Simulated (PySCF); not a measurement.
**C₆H₆F₂: runs on many settings**

Which settings matter for C₆H₆F₂ (`C=C/C=C/C=C(F)F`)?

Programs: PySCF 2.14.0, with density-fitted response routines of our own. Each step states its level of theory. These are calculated values for one molecule, in the gas phase or a continuum, unless marked as measured. Atoms count from 0, in the outputs and in this text.

## Step 1: The starting structure

14 atoms, charge 0, multiplicity 1; geometry from: GFN2-xTB.

Bonds of the start (Å): C0–C1 1.33, C1–C2 1.44, C2–C3 1.34, C3–C4 1.44, C4–C5 1.33, C5–F6 1.33, C5–F7 1.33, C0–H8 1.08, C0–H9 1.08, C1–H10 1.08, C2–H11 1.08, C3–H12 1.08, C4–H13 1.08.

## Step 2: Shielding tensors: PBE0/pcSseg-1

The job: settings as JSON, then the geometry in Å.

```
{"job": {"kind": "nmr", "xc": "PBE0", "basis": "pcSseg-1"}, "charge": 0, "multiplicity": 1}
C      1.038043     2.887863     0.149742
C      1.003668     1.583299    -0.114969
C      0.024983     0.686329     0.437822
C     -0.010907    -0.629837     0.171576
C     -0.993225    -1.518767     0.728186
C     -1.035741    -2.821618     0.472389
F     -0.198373    -3.486206    -0.317184
F     -1.934339    -3.662267     0.976319
H      0.317842     3.348728     0.805589
H      1.782147     3.536518    -0.277963
H      1.738392     1.143682    -0.776683
H     -0.712312     1.120918     1.100486
H      0.722704    -1.070480    -0.489911
H     -1.743559    -1.118634     1.392461
```

Method: GIAO PBE0/pcSseg-1 NMR shielding, non-relativistic, gas phase.

Run with:

```console
> OMP_NUM_THREADS=1 python probes_run.py task.json out
```

This one command runs all jobs of the session in turn.

The log of the run:

```text
coarse grid: 12408 points
cycle   1  E = -431.1809625248  dE =  1.252e+00  |g| = 7.413e-01  |ddm| = 3.537e+00
cycle   2  E = -430.9768884536  dE =  2.041e-01  |g| = 1.217e+00  |ddm| = 1.318e+00
cycle   3  E = -431.2952520351  dE = -3.184e-01  |g| = 1.312e-01  |ddm| = 9.631e-01
cycle   4  E = -431.2985560361  dE = -3.304e-03  |g| = 7.444e-02  |ddm| = 2.029e-01
cycle   5  E = -431.2998252102  dE = -1.269e-03  |g| = 1.919e-02  |ddm| = 7.126e-02
cycle   6  E = -431.2999084286  dE = -8.322e-05  |g| = 4.685e-03  |ddm| = 1.728e-02
cycle   7  E = -431.2999133962  dE = -4.968e-06  |g| = 2.120e-03  |ddm| = 5.302e-03
final grid: 122688 points
cycle   8  E = -431.3603060344  dE = -3.864e-05  |g| = 6.486e-03  |ddm| = 3.534e-02
cycle   9  E = -431.3603038152  dE =  2.219e-06  |g| = 7.393e-03  |ddm| = 1.068e-02
cycle  10  E = -431.3603162983  dE = -1.248e-05  |g| = 1.374e-03  |ddm| = 5.894e-03
cycle  11  E = -431.3603167341  dE = -4.357e-07  |g| = 3.013e-04  |ddm| = 1.320e-03
cycle  12  E = -431.3603167534  dE = -1.930e-08  |g| = 1.448e-04  |ddm| = 3.598e-04
cycle  13  E = -431.3603167573  dE = -3.901e-09  |g| = 2.158e-05  |ddm| = 1.110e-04
cycle  14  E = -431.3603167574  dE = -1.047e-10  |g| = 8.018e-06  |ddm| = 2.690e-05
converged SCF energy = -431.3603167574

GIAO shielding tensors (ppm)
atom      isotropic    diamagn.    paramagn.     s11        s22        s33       span
  0 C       62.074     252.936    -190.862    -45.073     70.476    160.818    205.890
  1 C       41.612     253.825    -212.213    -72.673     46.008    151.500    224.173
  2 C       46.659     255.019    -208.360    -50.963     53.618    137.321    188.284
  3 C       56.905     255.135    -198.230    -42.773     55.664    157.825    200.597
  4 C       96.688     255.486    -158.798     36.316    105.120    148.628    112.312
  5 C       15.364     249.674    -234.310    -63.465     45.614     63.943    127.408
  6 F      255.064     475.857    -220.793    195.748    266.886    302.557    106.808
  7 F      254.012     469.809    -215.797    213.643    233.168    315.224    101.581
  8 H       26.176      30.782      -4.606     23.205     25.462     29.861      6.657
  9 H       26.269      28.299      -2.030     23.858     25.443     29.505      5.647
 10 H       25.046      31.930      -6.884     22.502     23.822     28.814      6.313
 11 H       25.359      34.187      -8.828     22.164     24.046     29.868      7.704
 12 H       25.315      33.966      -8.651     22.819     23.170     29.956      7.137
 13 H       26.539      30.659      -4.120     23.558     26.452     29.606      6.048
```

Wall time 30 s (1 thread of Arm Neoverse V1, shared host); peak memory 0.83 GiB.

Shifts follow as δ = σ(reference) − σ, with reference shieldings (ppm) from runs at the same level and on the same kind of geometry: ¹H TMS 31.72, ¹³C TMS 186.9, ¹⁹F CFCl3 170.9. The references are single molecules in the gas phase, so shifts against H2O, NH3, PH3, H3PO4 or CFCl3 are not on the usual liquid scales and can be off by tens of ppm.

```csv
atoms,environment,σ (ppm),δ (ppm),δ scaled to CDCl3
C5,fully substituted alkene carbon bonded to F,15.4,171.6,165.5
C1,alkene CH,41.6,145.3,139.9
C2,alkene CH,46.7,140.3,135.0
C3,alkene CH,56.9,130.0,125.0
C0,terminal =CH2 carbon,62.1,124.9,119.9
C4,alkene CH,96.7,90.2,86.2
H10,hydrogen on an alkene CH,25.05,6.67,6.39
H12,hydrogen on an alkene CH,25.31,6.40,6.14
H11,hydrogen on an alkene CH,25.36,6.36,6.10
H8,hydrogen on a terminal =CH2 carbon,26.18,5.54,5.33
H9,hydrogen on a terminal =CH2 carbon,26.27,5.45,5.24
H13,hydrogen on an alkene CH,26.54,5.18,4.99
F7,vinylic fluorine,254.0,-83.1,–
F6,vinylic fluorine,255.1,-84.1,–
```

The scaled column applies a straight-line fit of computed shieldings to shifts measured in CDCl3; 19F shifts take a fit of their own (root-mean-square error 0.16 ppm for H, 1.9 ppm for C).

Charges from the same density, by scheme (e):

| atoms | Mulliken | IAO | Hirshfeld | ESP fit |
| --- | --- | --- | --- | --- |
| C0 | -0.14 | -0.31 | -0.10 | -0.42 |
| C1 | -0.18 | -0.13 | -0.05 | -0.12 |
| C2 | -0.11 | -0.14 | -0.05 | -0.16 |
| C3 | -0.10 | -0.14 | -0.05 | -0.05 |
| C4 | -0.28 | -0.25 | -0.10 | -0.51 |
| C5 | 0.61 | 0.55 | 0.18 | 0.52 |
| F6 | -0.24 | -0.24 | -0.06 | -0.16 |
| F7 | -0.24 | -0.24 | -0.07 | -0.18 |

Mayer bond orders: C0–C1 1.88, C1–C2 1.11, C2–C3 1.70, C3–C4 1.09, C4–C5 1.74, C5–F6 1.03, C5–F7 1.00.

The fields below are evaluated on a grid from the run's orbitals.

Frontier orbitals at PBE0/pcSseg-1, with the share of their density that lies nearest to each atom:

```csv
orbital,energy (eV),lies on
HOMO,-6.29,4 C atoms about 16 % each; C4 9 %; C1 7 %
LUMO,-1.40,4 C atoms about 17 % each; C1 8 %
```

ELF in a plane through or near 14 of the atoms.

Ten even steps from '0' (0.00) to '9' (1.00):
```
0000000000000000000000000000
0000000000000000000000000000
0000000000000000000000000000
0000000000001000142000000000
0000004730079600899300000000
0000039990099911999401210000
0000049992099921999215640000
0000029992089811787228871000
0000126763261455684647483000
0000798328483574928427883000
0002999256294833858315662000
0003999773664543512363010000
0001999327971289801667200000
0000583039991399904868610000
0000000059991199804787410000
0000000039980069401443100000
0000000002410000000000000000
0000000000000000000000000000
0000000000000000000000000000
0000000000000000000000000000
```
The map spans 13.5 Å across and 8.3 Å up, centred on the molecule. Atoms in the plane (x, y in Å): C0 (-3.1, 0.1), C1 (-1.9, -0.4), C2 (-0.6, 0.3), C3 (0.6, -0.3), C4 (1.8, 0.5), C5 (3.0, -0.1), F6 (3.3, -1.4), F7 (4.2, 0.6), H8 (-3.2, 1.2), H9 (-4.0, -0.5), H10 (-1.8, -1.5), H11 (-0.7, 1.4), H12 (0.7, -1.4), H13 (1.8, 1.5).

log10 of the density (e/Å³) in the same plane.

Values, 10 rows by 14 columns:
```
-4.0 -4.0 -4.0 -4.0 -4.0 -4.0 -4.0 -4.0 -4.0 -4.0 -4.0 -4.0 -4.0 -4.0
-4.0 -4.0 -4.0 -3.7 -3.6 -3.6 -3.2 -3.4 -3.1 -3.1 -4.0 -4.0 -4.0 -4.0
-4.0 -4.0 -3.3 -2.0 -2.0 -2.2 -1.5 -2.1 -1.4 -1.4 -2.6 -2.5 -3.7 -4.0
-4.0 -4.0 -2.3 -0.7 -0.5 -1.3  0.2 -1.1 -0.3 -0.2 -1.1 -0.5 -1.8 -4.0
-4.0 -3.3 -1.7 -0.2  0.1 -0.5  0.4 -0.2  0.1  0.3  0.0  2.2 -1.1 -4.0
-4.0 -3.0 -1.0  0.2  0.4  0.7  0.2  0.4  0.2  0.2  0.6  0.0 -1.4 -4.0
-4.0 -3.2 -1.4 -0.6 -0.5  0.3 -0.8  0.0 -0.3 -0.7  0.8 -0.8 -2.8 -4.0
-4.0 -4.0 -2.8 -2.3 -1.3 -0.3 -1.4 -0.9 -1.1 -0.9  0.5 -1.0 -3.5 -4.0
-4.0 -4.0 -4.0 -3.7 -2.6 -2.1 -2.6 -2.5 -2.6 -2.3 -1.7 -2.5 -4.0 -4.0
-4.0 -4.0 -4.0 -4.0 -4.0 -3.7 -4.0 -4.0 -4.0 -4.0 -4.0 -4.0 -4.0 -4.0
```
The map spans 13.5 Å across and 8.3 Å up, centred on the molecule. Atoms in the plane (x, y in Å): C0 (-3.1, 0.1), C1 (-1.9, -0.4), C2 (-0.6, 0.3), C3 (0.6, -0.3), C4 (1.8, 0.5), C5 (3.0, -0.1), F6 (3.3, -1.4), F7 (4.2, 0.6), H8 (-3.2, 1.2), H9 (-4.0, -0.5), H10 (-1.8, -1.5), H11 (-0.7, 1.4), H12 (0.7, -1.4), H13 (1.8, 1.5).

On the surface of density 0.002 e/bohr³ the electrostatic potential runs from -0.58 V near C0 to 1.12 V near H13.

## Step 3: TDDFT and polarisability: PBE0/def2-SVPD

Same as in step 2 but for these lines:

```diff
@@ -1,2 +1,2 @@
-{"job": {"kind": "nmr", "xc": "PBE0", "basis": "pcSseg-1"}, "charge": 0, "multiplicity": 1}
+{"job": {"kind": "uv", "xc": "PBE0", "basis": "def2-SVPD", "nstates": 6, "ntriplets": 2}, "charge": 0, "multiplicity": 1}
 C      1.038043     2.887863     0.149742
```

Method: TDDFT PBE0/def2-SVPD, vertical, gas phase, core orbitals frozen in the response.

The log of the run:

```text
coarse grid: 12408 points
cycle   1  E = -430.9326270730  dE =  1.188e+00  |g| = 7.037e-01  |ddm| = 6.419e+00
cycle   2  E = -430.7343058637  dE =  1.983e-01  |g| = 1.159e+00  |ddm| = 2.669e+00
cycle   3  E = -431.0410806402  dE = -3.068e-01  |g| = 1.248e-01  |ddm| = 1.996e+00
cycle   4  E = -431.0443071247  dE = -3.226e-03  |g| = 7.198e-02  |ddm| = 3.574e-01
cycle   5  E = -431.0455299499  dE = -1.223e-03  |g| = 1.773e-02  |ddm| = 1.258e-01
cycle   6  E = -431.0456029168  dE = -7.297e-05  |g| = 4.756e-03  |ddm| = 3.991e-02
cycle   7  E = -431.0456082584  dE = -5.342e-06  |g| = 2.020e-03  |ddm| = 1.054e-02
final grid: 122688 points
cycle   8  E = -431.1063399776  dE = -3.428e-05  |g| = 6.285e-03  |ddm| = 2.029e-01
cycle   9  E = -431.1063374381  dE =  2.539e-06  |g| = 7.357e-03  |ddm| = 2.574e-02
cycle  10  E = -431.1063498445  dE = -1.241e-05  |g| = 1.223e-03  |ddm| = 1.290e-02
cycle  11  E = -431.1063501992  dE = -3.547e-07  |g| = 2.578e-04  |ddm| = 2.272e-03
cycle  12  E = -431.1063502134  dE = -1.422e-08  |g| = 1.271e-04  |ddm| = 5.994e-04
cycle  13  E = -431.1063502168  dE = -3.412e-09  |g| = 1.930e-05  |ddm| = 2.096e-04
cycle  14  E = -431.1063502169  dE = -8.356e-11  |g| = 8.025e-06  |ddm| = 5.625e-05
converged SCF energy = -431.1063502169

Static polarisability (au): isotropic 92.414, principal 47.230 64.158 165.855

Singlet excitations
state   eV       nm        f      main configurations
  1   4.8850    253.8   1.09094   H->L 0.98
  2   6.0362    205.4   0.00184   H->L+1 0.97
  3   6.0876    203.7   0.00882   H-1->L 0.58, H->L+2 0.41
  4   6.2538    198.3   0.00003   H->L+3 0.97
  5   6.5353    189.7   0.00429   H->L+4 0.96
  6   6.8005    182.3   0.00283   H->L+5 0.78, H-3->L 0.10

Triplet excitations (Tamm-Dancoff, eV): 2.5236 4.3346
```

Run time: 45 s. Hardware: 1 thread of Arm Neoverse V1, shared host; peak memory 0.95 GiB.

Frontier orbitals and where they lie:

```
orbital      eV                      atoms
 HOMO−3  -10.11  C3 23 %, C2 23 %, C1 15 %
 HOMO−2  -10.11  C1 22 %, C2 18 %, C0 15 %
 HOMO−1   -8.56  C1 22 %, C4 20 %, C0 18 %
   HOMO   -6.34  C0 18 %, C2 17 %, C3 16 %
   LUMO   -1.47  C0 19 %, C3 17 %, C2 16 %
 LUMO+1    0.75  C5 36 %, C4 15 %, F6 13 %
 LUMO+2    0.99  C1 23 %, C0 16 %, C4 15 %
```

With each of the 6 states as a Gaussian band of 0.4 eV half-width at 1/e, the curve within the window shown has maxima at 254 nm (ε 44,000), 202 nm (ε 500) L/(mol cm). Beyond the last state computed it falls off for lack of states. The curve at chosen wavelengths:

(nm, ε (L/mol/cm)): (175, 90), (180, 188), (184, 268), (189, 350), (193, 409), (198, 475), (202, 497), (207, 465), (211, 439), (216, 634), (221, 1627), (225, 3619), (230, 8460), (234, 14506), (239, 24134), (243, 32160), (248, 40238), (253, 44026), (257, 43391), (262, 38678), (266, 32897), (271, 24848), (275, 18762), (280, 12398), (284, 8505), (289, 5047)

Leading natural transition orbitals of singlet state 1: the hole lies on C0, C2, C5 about 16 % each; C3, C4 about 12 % each; C1 6 %; the particle on 4 C atoms about 15 % each; C1 9 %; H8, H9 about 6 % each.

Ground-state properties from the same run:

| property | computed |
| --- | --- |
| dipole moment (D) | 1.35 |
| polarisability (Å³) | 13.69 |
| HOMO–LUMO gap (eV) | 4.87 |
| −ε(HOMO) (eV) | 6.34 |

## Step 4: Indirect couplings: PBE0/IGLO-II in dimethylsulfoxide

Same as in step 3 but for these lines:

```diff
@@ -1,2 +1,2 @@
-{"job": {"kind": "uv", "xc": "PBE0", "basis": "def2-SVPD", "nstates": 6, "ntriplets": 2}, "charge": 0, "multiplicity": 1}
+{"job": {"kind": "j", "xc": "PBE0", "basis": "IGLO-II", "solvent": "dimethylsulfoxide", "grid": 1}, "charge": 0, "multiplicity": 1}
 C      1.038043     2.887863     0.149742
```

Method: PBE0/IGLO-II indirect spin-spin coupling, non-relativistic, IEF-PCM dimethylsulfoxide.

The log of the run:

```text
final grid: 56512 points
cycle   1  E = -431.4116495972  dE =  1.247e+00  |g| = 7.468e-01  |ddm| = 3.172e+00
cycle   2  E = -431.2699511296  dE =  1.417e-01  |g| = 1.147e+00  |ddm| = 1.051e+00
cycle   3  E = -431.5243800593  dE = -2.544e-01  |g| = 7.949e-02  |ddm| = 6.630e-01
cycle   4  E = -431.5253445852  dE = -9.645e-04  |g| = 5.203e-02  |ddm| = 9.374e-02
cycle   5  E = -431.5259166313  dE = -5.720e-04  |g| = 1.267e-02  |ddm| = 3.941e-02
cycle   6  E = -431.5259514781  dE = -3.485e-05  |g| = 3.052e-03  |ddm| = 9.398e-03
cycle   7  E = -431.5259537634  dE = -2.285e-06  |g| = 1.015e-03  |ddm| = 2.615e-03
cycle   8  E = -431.5259539899  dE = -2.265e-07  |g| = 2.964e-04  |ddm| = 7.805e-04
cycle   9  E = -431.5259540115  dE = -2.157e-08  |g| = 1.267e-04  |ddm| = 2.940e-04
cycle  10  E = -431.5259540149  dE = -3.401e-09  |g| = 2.115e-05  |ddm| = 9.663e-05
cycle  11  E = -431.5259540150  dE = -1.110e-10  |g| = 5.780e-06  |ddm| = 2.334e-05
converged SCF energy = -431.5259540150

Indirect spin-spin couplings (Hz)
  i      j    bonds     total        FC       PSO       DSO        SD
  0 C    1 C    1     71.830    80.632    -8.944     0.142         -
  0 C    2 C    2     -0.341    -0.401     0.103    -0.043         -
  0 C    3 C    3      9.719     9.186     0.614    -0.080         -
  0 C    4 C    4     -1.807    -1.822     0.057    -0.042         -
  0 C    5 C    5      2.241     2.325    -0.054    -0.031         -
  0 C    6 F    6      9.013     2.520     0.298    -0.122     6.318
  0 C    7 F    6      9.382     2.953    -0.640    -0.137     7.206
  0 C    8 H    1    145.477   144.774     0.108     0.594         -
  0 C    9 H    1    149.395   148.694     0.145     0.556         -
  0 C   10 H    2     -1.499     0.169    -1.124    -0.544         -
  0 C   11 H    3      6.074     6.358    -0.254    -0.030         -
  0 C   12 H    4     -1.943    -2.047     0.374    -0.270         -
  0 C   13 H    5      0.594     0.586     0.135    -0.127         -
  1 C    2 C    1     57.142    59.988    -3.065     0.220         -
  1 C    3 C    2      0.732     0.780    -0.035    -0.013         -
  1 C    4 C    3     10.184    10.093     0.138    -0.047         -
  1 C    5 C    4     -2.002    -2.002     0.027    -0.027         -
  1 C    6 F    5     -6.520    -3.281     0.006    -0.076    -3.169
  1 C    7 F    5     -6.335    -2.559     0.143    -0.163    -3.755
  1 C    8 H    2     -4.432    -2.612    -1.304    -0.516         -
  1 C    9 H    2     -2.815    -1.093    -1.189    -0.533         -
  1 C   10 H    1    142.663   141.857    -0.065     0.871         -
  1 C   11 H    2      1.096     1.771    -0.405    -0.270         -
  1 C   12 H    3      9.026     9.163    -0.228     0.091         -
  1 C   13 H    4     -1.107    -1.112     0.202    -0.197         -
  2 C    3 C    1     75.839    84.102    -8.477     0.214         -
  2 C    4 C    2      1.048     1.166    -0.120     0.001         -
  2 C    5 C    3     11.858    11.160     0.740    -0.042         -
  2 C    6 F    4     10.114     3.873    -1.738    -0.188     8.167
  2 C    7 F    4     20.623     5.595     4.011    -0.218    11.235
  2 C    8 H    3     10.514    10.653    -0.165     0.026         -
  2 C    9 H    3     14.732    14.839     0.377    -0.483         -
  2 C   10 H    2      1.718     2.367    -0.386    -0.263         -
  2 C   11 H    1    143.450   142.597    -0.095     0.948         -
  2 C   12 H    2     -3.000    -1.396    -1.249    -0.355         -
  2 C   13 H    3      6.029     6.340    -0.384     0.073         -
  3 C    4 C    1     61.901    64.603    -2.960     0.257         -
  3 C    5 C    2     -0.988    -1.085     0.058     0.039         -
  3 C    6 F    3    -10.080    -2.490    -1.129     0.068    -6.529
  3 C    7 F    3     -4.638     1.992     0.478    -0.321    -6.787
  3 C    8 H    4     -2.347    -2.465     0.365    -0.247         -
  3 C    9 H    4     -1.333    -1.389     0.355    -0.298         -
  3 C   10 H    3      5.817     6.073    -0.335     0.079         -
  3 C   11 H    2     -2.505    -0.912    -1.233    -0.360         -
  3 C   12 H    1    145.757   144.872    -0.132     1.016         -
  3 C   13 H    2     -3.062    -2.470    -0.354    -0.238         -
  4 C    5 C    1    120.951   127.241    -6.640     0.350         -
  4 C    6 F    2     17.249    26.956   -20.509    -0.228    11.030
  4 C    7 F    2     31.452    37.462   -17.690    -0.219    11.899
  4 C    8 H    5      1.779     1.780     0.080    -0.081         -
  4 C    9 H    5      2.149     2.161     0.181    -0.193         -
  4 C   10 H    4     -1.292    -1.307     0.195    -0.180         -
  4 C   11 H    3      9.503     9.633    -0.273     0.143         -
  4 C   12 H    2      0.109     0.625    -0.353    -0.163         -
  4 C   13 H    1    153.119   151.896     0.155     1.067         -
  5 C    6 F    1   -403.817  -366.545   -28.253     1.072   -10.091
  5 C    7 F    1   -396.401  -359.565   -26.884     1.049   -11.001
  5 C    8 H    6     -1.786    -1.778     0.082    -0.090         -
  5 C    9 H    6     -1.801    -1.763     0.092    -0.129         -
  5 C   10 H    5      0.896     0.886     0.077    -0.068         -
  5 C   11 H    4     -2.274    -2.414     0.278    -0.138         -
  5 C   12 H    3      5.706     5.912    -0.396     0.189         -
  5 C   13 H    2     -1.582    -0.303    -1.206    -0.073         -
  6 F    7 F    2    -93.793    -6.299   -95.587    -0.856     8.949
  6 F    8 H    7     -2.315    -2.068     0.443    -0.479    -0.210
  6 F    9 H    7     -2.132    -2.192     0.381    -0.432     0.111
  6 F   10 H    6      0.789     1.161    -0.132    -0.008    -0.232
  6 F   11 H    5     -2.537    -1.888     0.576    -0.931    -0.294
  6 F   12 H    4      2.634     2.789    -0.979     1.221    -0.397
  6 F   13 H    3     19.113    23.558    -2.616    -2.321     0.492
  7 F    8 H    7     -2.441    -2.265     0.229    -0.397    -0.008
  7 F    9 H    7     -2.524    -2.254     0.364    -0.550    -0.084
  7 F   10 H    6      0.916     1.122     0.738    -0.634    -0.310
  7 F   11 H    5     -2.102    -2.770     1.179    -0.567     0.057
  7 F   12 H    4     -0.218     1.169     0.190    -1.332    -0.245
  7 F   13 H    3     -0.601     2.432    -2.063    -0.109    -0.861
  8 H    9 H    2     -4.145    -4.169     3.605    -3.581         -
  8 H   10 H    3     15.532    16.165     2.690    -3.323         -
  8 H   11 H    4     -1.427    -1.488    -1.334     1.395         -
  8 H   12 H    5      1.396     1.509     1.049    -1.161         -
  8 H   13 H    6     -0.476    -0.474     0.027    -0.029         -
  9 H   10 H    3     10.660    11.127     0.239    -0.705         -
  9 H   11 H    4     -1.731    -1.516     1.501    -1.717         -
  9 H   12 H    5      1.501     1.578     0.727    -0.804         -
  9 H   13 H    6     -0.578    -0.510     0.684    -0.752         -
 10 H   11 H    3      9.580     9.894     2.665    -2.979         -
 10 H   12 H    4     -1.053    -1.182    -1.568     1.697         -
 10 H   13 H    5      0.214     0.303     0.992    -1.080         -
 11 H   12 H    3     13.992    14.541     2.496    -3.045         -
 11 H   13 H    4     -0.934    -1.054    -1.543     1.663         -
 12 H   13 H    3     10.191    10.442     2.567    -2.818         -
```

Wall time 52 s (1 thread of Arm Neoverse V1, shared host); peak memory 1.2 GiB.

Its HOMO lies at -6.17 eV, against -6.29 eV in step 2 (PBE0/pcSseg-1), a different level, so the two don't compare directly.

(Continued in part 2 of 2.)
